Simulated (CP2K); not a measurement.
# SiF3 (trifluorosilyl) at AM1

Aim: the vertical electron affinity of SiF3 (trifluorosilyl) at AM1, from 2 runs. 

The results are computed with CP2K 2026.2.

## (1) The structure to begin with

SiF3: 4 atoms, total charge 0, spin state doublet. SMILES: `F[Si](F)F`. Geometry: relaxed at PBE0-D4/def2-TZVP.

Bond lengths: F1–Si2 1.581 Å, Si2–F3 1.581 Å, Si2–F4 1.581 Å. Angles: F1–Si2–F3 107.9°, F1–Si2–F4 107.9°, F3–Si2–F4 107.9°.

## (2) A single-point energy at AM1

The input, molecule.inp:

```
&GLOBAL
   PROJECT_NAME molecule
   RUN_TYPE ENERGY
   PRINT_LEVEL MEDIUM
&END GLOBAL
&FORCE_EVAL
   METHOD QS
   &DFT
      MULTIPLICITY 2
      UKS T
      &QS
         METHOD AM1
         EPS_DEFAULT 1.0E-10
         &SE
            &COULOMB
               CUTOFF [angstrom] 50
               RC_RANGE [angstrom] 0
            &END COULOMB
            &EXCHANGE
               CUTOFF [angstrom] 50
               RC_RANGE [angstrom] 0
            &END EXCHANGE
         &END SE
      &END QS
      &POISSON
         PERIODIC NONE
         POISSON_SOLVER ANALYTIC
      &END POISSON
      &SCF
         SCF_GUESS ATOMIC
         EPS_SCF 1.0E-07
         MAX_SCF 40
         &OT
            MINIMIZER DIIS
            PRECONDITIONER FULL_ALL
         &END OT
         &OUTER_SCF
            EPS_SCF 1.0E-07
            MAX_SCF 8
         &END OUTER_SCF
      &END SCF
      &PRINT
         &MOMENTS
            PERIODIC F
            REFERENCE COM
            MAX_MOMENT 1
         &END MOMENTS
         &MO_CUBES
            NLUMO 5
            NHOMO -1
            WRITE_CUBE F
         &END MO_CUBES
         &HIRSHFELD OFF
         &END HIRSHFELD
      &END PRINT
   &END DFT
   &SUBSYS
      &CELL
         ABC 11.8 12.1 11.9
         PERIODIC NONE
      &END CELL
      &COORD
         UNIT bohr
         F      1.4831515    -0.9581667     2.1763976
         Si    -0.5343201     0.4026250     0.4427250
         F     -1.8788791    -1.6861081    -1.2176261
         F      0.9300476     2.2416498    -1.4014965
      &END COORD
      &TOPOLOGY
         &CENTER_COORDINATES
         &END CENTER_COORDINATES
      &END TOPOLOGY
   &END SUBSYS
&END FORCE_EVAL
```

Run with:

```bash
$ OMP_NUM_THREADS=1 cp2k.psmp -i molecule.inp > molecule.out 2>&1
```

What it wrote:

```text
CP2K| version string:                                       CP2K version 2026.2
[...]
 GLOBAL| Method name                                                        CP2K
[...]
 GLOBAL| Run type                                                         ENERGY
[...]
                             - Atoms:                                          4
[...]
                             - Spherical basis functions:                     16
[...]
 Number of electrons:                                                         13
[...]
     1 OT DIIS     0.15E+00    0.0     0.16376667       -54.1957245297 -5.42E+01
[...]
     3 OT DIIS     0.15E+00    0.0     0.00000007       -56.7634598586 -1.45E-11
  *** SCF run converged in     3 steps ***
  Core-core repulsion energy [eV]:                           1423.46603717222706
  Core Hamiltonian energy [eV]:                             -2657.50345323079728
  Two-electron integral energy [eV]:                         -621.14975836012331
  Electronic energy [eV]:                                   -2968.07833241085882
  Total energy [eV]:                                        -1544.61229523863199
  Atomic reference energy [eV]:                              1533.03116947865306
  Heat of formation [kcal/mol]:                              -267.06712569490833
[...]
 SE_DIPOLE| Moment [Debye]          1.50548855      -1.13391363      -1.24704805
 SE_DIPOLE| Derivative [a.u.]       0.00000000       0.00000000       0.00000000
 *** WARNING in qs_scf_post_se.F:140 :: Printing of MO cube files not ***
 *** implemented for Semi-Empirical method.                           ***
 ENERGY| Total FORCE_EVAL ( QS ) energy [hartree]            -56.763459858601564
[...]
```

Run time: 0.91 s. Hardware: 1 thread of Arm Neoverse V1, shared host.

## (3) The singlet anion, same level

The input, molecule.inp:

```
&GLOBAL
  PROJECT_NAME molecule
  RUN_TYPE ENERGY
  PRINT_LEVEL MEDIUM
&END

&FORCE_EVAL
  METHOD QUICKSTEP
  &DFT
    CHARGE -1
    &QS
      METHOD AM1
      EPS_DEFAULT 1.0E-10
      &SE
        &COULOMB
          CUTOFF [angstrom] 50
          RC_RANGE [angstrom] 0
        &END
        &EXCHANGE
          CUTOFF [angstrom] 50
          RC_RANGE [angstrom] 0
        &END
      &END
    &END
    &POISSON
      PERIODIC NONE
      POISSON_SOLVER ANALYTIC
    &END
    &SCF
      SCF_GUESS ATOMIC
      EPS_SCF 1.0E-07
      MAX_SCF 40
      &OT
        MINIMIZER DIIS
        PRECONDITIONER FULL_ALL
      &END
      &OUTER_SCF
        EPS_SCF 1.0E-07
        MAX_SCF 8
      &END
    &END
    &PRINT
      &MOMENTS
        PERIODIC F
        REFERENCE COM
        MAX_MOMENT 1
      &END
      &MO_CUBES
        NLUMO 5
        NHOMO -1
        WRITE_CUBE F
      &END
      &HIRSHFELD OFF
      &END
    &END
  &END
  &SUBSYS
    &CELL
      ABC 11.8 12.1 11.9
      PERIODIC NONE
    &END
    &COORD
      UNIT bohr
      F      1.4831515    -0.9581667     2.1763976
      Si    -0.5343201     0.4026250     0.4427250
      F     -1.8788791    -1.6861081    -1.2176261
      F      0.9300476     2.2416498    -1.4014965
    &END
    &TOPOLOGY
      &CENTER_COORDINATES
      &END
    &END
  &END
&END
```

Run with:

```bash
$ OMP_NUM_THREADS=1 cp2k.psmp -i molecule.inp > molecule.out 2>&1
```

What it wrote:

```text
CP2K| version string:                                       CP2K version 2026.2
[...]
 GLOBAL| Method name                                                        CP2K
[...]
 GLOBAL| Run type                                                         ENERGY
[...]
                             - Atoms:                                          4
[...]
                             - Spherical basis functions:                     16
[...]
 Number of electrons:                                                         26
[...]
     1 OT DIIS     0.15E+00    0.0     0.32778496       -54.4223778144 -5.44E+01
[...]
    24 OT DIIS     0.15E+00    0.0     0.00000010       -56.7851073433 -7.60E-13
  *** SCF run converged in    24 steps ***
  Core-core repulsion energy [eV]:                           1423.46603717222706
  Core Hamiltonian energy [eV]:                             -2697.25525092503722
  Two-electron integral energy [eV]:                         -542.82427900440052
  Electronic energy [eV]:                                   -2968.66739042723748
  Total energy [eV]:                                        -1545.20135325501064
  Atomic reference energy [eV]:                              1533.03116947865306
  Heat of formation [kcal/mol]:                              -280.65112733362912
[...]
 SE_DIPOLE| Moment [Debye]         -0.76049469       0.57409374       0.63085604
 SE_DIPOLE| Derivative [a.u.]       0.00000000       0.00000000       0.00000000
 *** WARNING in qs_scf_post_se.F:140 :: Printing of MO cube files not ***
 *** implemented for Semi-Empirical method.                           ***
 ENERGY| Total FORCE_EVAL ( QS ) energy [hartree]            -56.785107343326480
[...]
```

Run time: 0.44 s. Hardware: 1 thread of Arm Neoverse V1, shared host.

## (4) Summary of results

At AM1:

| quantity | value |
| --- | --- |
| doublet SiF3: total energy | -56.76346 Eh |
| doublet SiF3: dipole moment | 2.26 D |
| doublet SiF3: heat of formation | -267.1 kcal/mol |
| singlet anion: total energy | -56.78511 Eh |
| singlet anion: heat of formation | -280.7 kcal/mol |
| vertical electron affinity (to the singlet anion) | 0.589 eV |

What this shows: At fixed nuclei the extra electron is bound by 0.59 eV (56.8 kJ/mol). A minimal valence basis can't be trusted even for the sign of an electron affinity.
